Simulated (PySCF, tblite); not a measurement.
**C₅H₉FSeSi: geometry, infrared bands and NMR shifts**

Wanted: the infrared bands and NMR shifts of C₅H₉FSeSi (`C[Se][SiH2]C1=CC[C@@H]1F`), by calculation.

Computed with tblite 0.8.0 and PySCF 2.14.0, with density-fitted response routines of our own, on a single molecule in the gas phase. Atoms count from 0, in the outputs and in this text.

## Step 1: The molecule as given

17 atoms, charge 0, multiplicity 1; geometry from: force field or distance geometry start.

Bonds of the start (Å): C0–Se1 1.95, Se1–Si2 2.27, Si2–C3 1.86, C3–C4 1.34, C4–C5 1.49, C5–C6 1.50, C6–F7 1.37, C6–C3 1.49, C0–H8 1.09, C0–H9 1.11, C0–H10 1.12, Si2–H11 1.46, Si2–H12 1.47, C4–H13 1.08, C5–H14 1.09, C5–H15 1.11, C6–H16 1.11.

## Step 2: Relaxing the molecule with GFN2-xTB

The job: settings as JSON, then the geometry in Å.

```
{"job": {"kind": "relax", "xc": "GFN2-xTB", "basis": "xTB"}, "charge": 0, "multiplicity": 1}
C      3.766900     0.258000     0.764200
Se     1.908500    -0.165100     1.197600
Si     0.798400    -0.229100    -0.776600
C     -1.007400    -0.174400    -0.351800
C     -1.865700    -1.149700    -0.018700
C     -3.006800    -0.201700     0.146800
C     -2.040500     0.885800    -0.209700
F     -2.206200     1.487600    -1.431400
H      4.436500    -0.034800     1.573800
H      3.980600    -0.299500    -0.167900
H      3.842700     1.351000     0.513200
H      1.056500    -1.459600    -1.528500
H      1.108200     0.943800    -1.609300
H     -1.807200    -2.226800     0.076600
H     -3.774700    -0.410100    -0.597600
H     -3.333700    -0.173600     1.212200
H     -1.863100     1.610100     0.614000
```

Run with:

```
$ OMP_NUM_THREADS=1 python probes_run.py task.json out
```

This one command runs all jobs of the session in turn.

The program printed:

```text
step      E/eV     max force
  0    -677.08371    1.947
  1    -677.22806    0.685
  2    -677.29226    0.514
  3    -677.34581    0.456
  4    -677.37140    0.430
  5    -677.38415    0.311
  6    -677.38917    0.170
  7    -677.39264    0.170
  8    -677.39797    0.176
  9    -677.40290    0.202
 10    -677.40786    0.142
 11    -677.41132    0.139
 12    -677.41367    0.099
 13    -677.41525    0.105
 14    -677.41662    0.097
 15    -677.41803    0.100
 16    -677.41954    0.107
 17    -677.42104    0.078
 18    -677.42237    0.082
 19    -677.42347    0.077
 20    -677.42439    0.073
 21    -677.42521    0.080
 22    -677.42599    0.089
 23    -677.42681    0.076
 24    -677.42772    0.084
 25    -677.42878    0.075
 26    -677.42987    0.083
 27    -677.43079    0.080
 28    -677.43143    0.063
 29    -677.43190    0.062
 30    -677.43237    0.061
 31    -677.43292    0.077
 32    -677.43355    0.079
 33    -677.43423    0.067
 34    -677.43485    0.064
 35    -677.43532    0.057
 36    -677.43565    0.047
 37    -677.43589    0.032
 38    -677.43609    0.041
 39    -677.43631    0.036
 40    -677.43655    0.040
 41    -677.43684    0.037
 42    -677.43720    0.054
 43    -677.43765    0.064
 44    -677.43814    0.058
 45    -677.43859    0.066
 46    -677.43899    0.056
 47    -677.43942    0.064
 48    -677.43997    0.078
 49    -677.44062    0.072
 50    -677.44125    0.061
 51    -677.44181    0.060
 52    -677.44236    0.051
 53    -677.44294    0.062
 54    -677.44344    0.058
 55    -677.44380    0.040
 56    -677.44407    0.037
 57    -677.44434    0.039
 58    -677.44452    0.052
 59    -677.44476    0.045
 60    -677.44489    0.023
 61    -677.44499    0.021
 62    -677.44505    0.018
 63    -677.44511    0.017
 64    -677.44516    0.016
 65    -677.44522    0.023
 66    -677.44531    0.026
 67    -677.44541    0.024
 68    -677.44550    0.026
 69    -677.44557    0.023
 70    -677.44565    0.024
 71    -677.44574    0.022
 72    -677.44584    0.024
 73    -677.44591    0.023
 74    -677.44597    0.023
 75    -677.44604    0.028
 76    -677.44615    0.031
 77    -677.44625    0.027
 78    -677.44630    0.012
 79    -677.44632    0.010
 80    -677.44633    0.008
```

Hardware: 1 thread of Arm Neoverse V2, shared host.

Relaxation path: (not every step is listed)

```
step  energy from step 0 (eV)  largest force (eV/Å)
   0                   0.0000                1.9471
   1                  -0.1444                0.6847
   2                  -0.2086                0.5140
   3                  -0.2621                0.4563
   4                  -0.2877                0.4299
   5                  -0.3004                0.3106
   6                  -0.3055                0.1700
   7                  -0.3089                0.1699
   8                  -0.3143                0.1764
  14                  -0.3329                0.0970
  20                  -0.3407                0.0728
  26                  -0.3462                0.0827
  32                  -0.3498                0.0791
  38                  -0.3524                0.0407
  44                  -0.3544                0.0584
  50                  -0.3575                0.0605
  56                  -0.3604                0.0371
  62                  -0.3613                0.0182
  68                  -0.3618                0.0257
  74                  -0.3623                0.0234
  75                  -0.3623                0.0281
  76                  -0.3624                0.0306
  77                  -0.3625                0.0266
  78                  -0.3626                0.0122
  79                  -0.3626                0.0100
  80                  -0.3626                0.0083
```

Close pairs (by a distance rule), those that changed most:

```csv
bond,before (Å),after (Å),change (Å)
C5–C6,1.498,1.547,+0.049
C0–H10,1.124,1.087,-0.037
C3–C6,1.487,1.514,+0.027
C5–H15,1.115,1.089,-0.026
Se1–Si2,2.266,2.287,+0.021
C0–H9,1.107,1.086,-0.020
C6–H16,1.111,1.094,-0.018
Si2–C3,1.856,1.865,+0.009
```

The final coordinates are the input of the step that follows.

## Step 3: Infrared spectrum with GFN2-xTB

The job: settings as JSON, then the geometry in Å.

```
{"job": {"kind": "ir", "xc": "GFN2-xTB", "basis": "xTB"}, "charge": 0, "multiplicity": 1}
C      3.737933     0.191899     0.614536
Se     1.958189    -0.196067     1.333938
Si     0.845481    -0.144247    -0.663776
C     -0.974141    -0.234376    -0.263349
C     -1.870564    -1.183738     0.029702
C     -3.049849    -0.256457     0.081731
C     -2.014695     0.861995    -0.182133
F     -2.213216     1.580667    -1.334651
H      4.431591     0.215567     1.450234
H      4.021350    -0.590656    -0.083827
H      3.717466     1.158364     0.118410
H      1.264606    -1.287605    -1.478379
H      1.165538     1.121268    -1.324186
H     -1.798699    -2.243048     0.193144
H     -3.758640    -0.375829    -0.736032
H     -3.587772    -0.193889     1.026819
H     -1.881576     1.588181     0.624594
```

The program printed:

```text
mode    cm-1     km/mol
  1     -17.8      2.96
  2      30.6      2.63
  3      54.9      3.76
  4     125.9      0.96
  5     131.7      0.84
  6     142.4      0.13
  7     172.2      2.41
  8     237.1      1.49
  9     368.0     44.71
 10     384.5     12.93
 11     461.1     68.99
 12     509.7      1.69
 13     535.5      3.21
 14     558.1     10.88
 15     564.8      9.59
 16     675.7    517.17
 17     753.5     66.05
 18     762.9    205.85
 19     836.6     33.58
 20     887.1     12.64
 21     888.7     13.66
 22     935.3      2.01
 23     979.5      5.02
 24    1005.9     10.02
 25    1055.5     20.31
 26    1086.0     36.49
 27    1134.6     38.65
 28    1174.9     16.27
 29    1193.3      5.87
 30    1239.4     20.82
 31    1286.9     14.26
 32    1288.0     44.72
 33    1435.1      5.06
 34    1436.4      4.13
 35    1439.6      7.51
 36    1649.4     35.95
 37    2236.6    273.28
 38    2259.6    198.55
 39    2939.4     29.00
 40    2991.4     28.64
 41    3007.5     23.59
 42    3010.2      7.40
 43    3020.1     12.99
 44    3032.4      5.65
 45    3129.6     27.47
```

Which atoms move in the most intense modes:

```
cm⁻¹  km/mol                         atoms
 368    44.7            Si2 65 %, Se1 24 %
 461    69.0  H11 33 %, H12 31 %, Si2 18 %
 676   517.2            H12 42 %, H11 39 %
 754    66.0             H13 31 %, F7 11 %
 763   205.8            H12 41 %, H11 41 %
1288    44.7             H16 65 %, C6 24 %
2237   273.3                      H11 94 %
2260   198.6                      H12 95 %
```

## Step 4: NMR shieldings: PBE0/pcSseg-1

Same as in step 3 but for these lines:

```diff
@@ -1,2 +1,2 @@
-{"job": {"kind": "ir", "xc": "GFN2-xTB", "basis": "xTB"}, "charge": 0, "multiplicity": 1}
+{"job": {"kind": "nmr", "xc": "PBE0", "basis": "pcSseg-1"}, "charge": 0, "multiplicity": 1}
 C      3.737933     0.191899     0.614536
```

Level: GIAO PBE0/pcSseg-1 NMR shielding, non-relativistic, gas phase.

The program printed:

```text
coarse grid: 67192 points
cycle   1  E = -2985.7046577712  dE = -8.286e-02  |g| = 8.240e-01  |ddm| = 3.907e+00
cycle   2  E = -2985.6900596196  dE =  1.460e-02  |g| = 7.367e-01  |ddm| = 8.987e-01
cycle   3  E = -2985.7626027504  dE = -7.254e-02  |g| = 1.853e-01  |ddm| = 5.691e-01
cycle   4  E = -2985.7674998643  dE = -4.897e-03  |g| = 4.278e-02  |ddm| = 1.318e-01
cycle   5  E = -2985.7678065301  dE = -3.067e-04  |g| = 1.219e-02  |ddm| = 4.548e-02
cycle   6  E = -2985.7678428953  dE = -3.637e-05  |g| = 3.038e-03  |ddm| = 1.295e-02
cycle   7  E = -2985.7678445291  dE = -1.634e-06  |g| = 1.513e-03  |ddm| = 3.513e-03
final grid: 140992 points
cycle   8  E = -2985.7678200251  dE =  1.194e-06  |g| = 2.701e-03  |ddm| = 3.974e-03
cycle   9  E = -2985.7678155620  dE =  4.463e-06  |g| = 4.984e-03  |ddm| = 6.283e-03
cycle  10  E = -2985.7678218463  dE = -6.284e-06  |g| = 2.184e-04  |ddm| = 4.124e-03
cycle  11  E = -2985.7678218581  dE = -1.181e-08  |g| = 2.624e-05  |ddm| = 2.063e-04
cycle  12  E = -2985.7678218582  dE = -9.686e-11  |g| = 6.652e-06  |ddm| = 2.134e-05
converged SCF energy = -2985.7678218582

GIAO shielding tensors (ppm)
atom      isotropic    diamagn.    paramagn.     s11        s22        s33       span
  0 C      177.524     247.447     -69.923    166.128    173.221    193.223     27.095
  1 Se    2109.551    3003.654    -894.102   1844.403   1864.381   2619.871    775.467
  2 Si     396.373     881.411    -485.039    365.897    390.496    432.725     66.828
  3 C       33.055     255.123    -222.068    -75.696     27.998    146.861    222.557
  4 C       19.954     253.815    -233.862   -111.979     13.723    158.118    270.097
  5 C      141.531     259.574    -118.043    132.999    137.640    153.955     20.956
  6 C       95.726     243.247    -147.521     61.332     83.440    142.407     81.075
  7 F      365.515     471.118    -105.603    350.218    367.867    378.461     28.243
  8 H       29.941      27.646       2.295     23.492     26.657     39.673     16.180
  9 H       29.725      28.561       1.164     23.083     27.340     38.752     15.669
 10 H       29.769      29.110       0.659     23.062     27.602     38.643     15.581
 11 H       26.534      29.989      -3.455     22.561     24.756     32.285      9.724
 12 H       26.654      30.295      -3.640     23.053     25.054     31.856      8.803
 13 H       24.358      32.891      -8.533     21.166     24.621     27.287      6.121
 14 H       28.688      29.124      -0.435     25.848     27.174     33.044      7.196
 15 H       28.629      29.464      -0.835     25.771     26.590     33.527      7.757
 16 H       26.185      29.593      -3.409     23.948     25.476     29.130      5.182
```

Run time: 43 s. Hardware: 1 thread of Arm Neoverse V2, shared host; peak memory 1 GiB.

Shifts follow as δ = σ(reference) − σ, with reference shieldings (ppm) from runs at the same level and on the same kind of geometry: ¹H TMS 31.72, ¹³C TMS 186.9, ²⁹Si TMS 349.2, ¹⁹F CFCl3 170.9, ⁷⁷Se Me2Se 1758. The references are single molecules in the gas phase, so shifts against H2O, NH3, PH3, H3PO4 or CFCl3 are not on the usual liquid scales and can be off by tens of ppm. Atoms listed in one row are averaged.

| atoms | environment | σ (ppm) | δ (ppm) |
| --- | --- | --- | --- |
| C4 | alkene CH | 20.0 | 167.0 |
| C3 | fully substituted alkene carbon | 33.1 | 153.9 |
| C6 | allylic sp3 CH bonded to F | 95.7 | 91.2 |
| C5 | allylic sp3 CH2 | 141.5 | 45.4 |
| C0 | methyl carbon bonded to Se | 177.5 | 9.4 |
| H13 | hydrogen on an alkene CH | 24.36 | 7.36 |
| H16 | hydrogen on an allylic sp3 CH bonded to F | 26.18 | 5.53 |
| H11 | hydrogen on a silicon bonded to C, Se | 26.53 | 5.18 |
| H12 | hydrogen on a silicon bonded to C, Se | 26.65 | 5.06 |
| H15 | hydrogen on an allylic sp3 CH2 | 28.63 | 3.09 |
| H14 | hydrogen on an allylic sp3 CH2 | 28.69 | 3.03 |
| H8, H9, H10 | hydrogen on a methyl carbon bonded to Se | 29.81 | 1.91 |
| Se1 | selenium bonded to C, Si | 2110 | -351 |
| Si2 | silicon bonded to C, Se, 2 H | 396.4 | -47.2 |
| F7 | fluorine on an sp3 carbon | 365.5 | -194.6 |

The run also stored atomic charges by several schemes (e):

```
atoms  Mulliken    IAO  Hirshfeld  ESP fit
   C0     -0.35  -0.53      -0.13    -0.47
  Se1     -0.39  -0.11      -0.07    -0.19
  Si2      0.72   0.62       0.28     0.09
   C3     -0.38  -0.31      -0.11    -0.10
   C4     -0.13  -0.10      -0.01    -0.01
   C5     -0.14  -0.29      -0.08    -0.26
   C6      0.21   0.19       0.06     0.29
   F7     -0.33  -0.32      -0.12    -0.26
```

Mayer bond orders: C0–Se1 1.02, Se1–Si2 0.96, Si2–C3 0.89, C3–C4 1.74, C4–C5 1.05, C5–C6 1.03, C6–F7 0.89, C6–C3 0.98.

Ring of atoms C3, C4, C5, C6: NICS(0) 3.6, NICS(1) -2.4, NICS(1)zz 2.2 ppm (means of both faces; NICS(1) differs between them: -3.8 and -1.1).

## Step 5: Results

| quantity | value |
| --- | --- |
| strongest single infrared mode (GFN2-xTB) | 676 cm⁻¹, 517 km/mol |
| zero-point energy (GFN2-xTB) | 75.8 kcal/mol |
| ¹³C shifts against TMS (PBE0/pcSseg-1) | 167.0, 153.9, 91.2, 45.4, 9.4 ppm |
| ¹H shifts against TMS (PBE0/pcSseg-1, means over atoms taken as alike) | 7.36, 5.53, 5.18, 5.06, 3.09, 3.03, 1.91 ppm |
| ⁷⁷Se shifts against Me2Se (PBE0/pcSseg-1) | -351 ppm |
| ²⁹Si shifts against TMS (PBE0/pcSseg-1) | -47.2 ppm |
| ¹⁹F shifts against CFCl3 (PBE0/pcSseg-1) | -194.6 ppm |

**Reading.** Relaxing lowered the energy by 0.363 eV in 80 steps; the close pair that moved most is C5–C6, from 1.498 to 1.547 Å. The lowest mode is slightly imaginary (18i cm⁻¹), a soft motion within the noise of the Hessian, so the minimum is not strictly shown. The strongest single mode, at 676 cm⁻¹, moves mainly H12 and H11. GFN2-xTB is a fitted tight-binding method: band positions and strengths are rough. Its intensities can rank the bands wrongly. The most deshielded hydrogen is H13 (hydrogen on an alkene CH), at 7.36 ppm: olefinic region. At PBE0/pcSseg-1: The widest tensor belongs to Se1: span 775 ppm, with a paramagnetic part of -894 ppm. Spin-orbit coupling is left out, which matters for shieldings and couplings at and beside the heavy atoms.
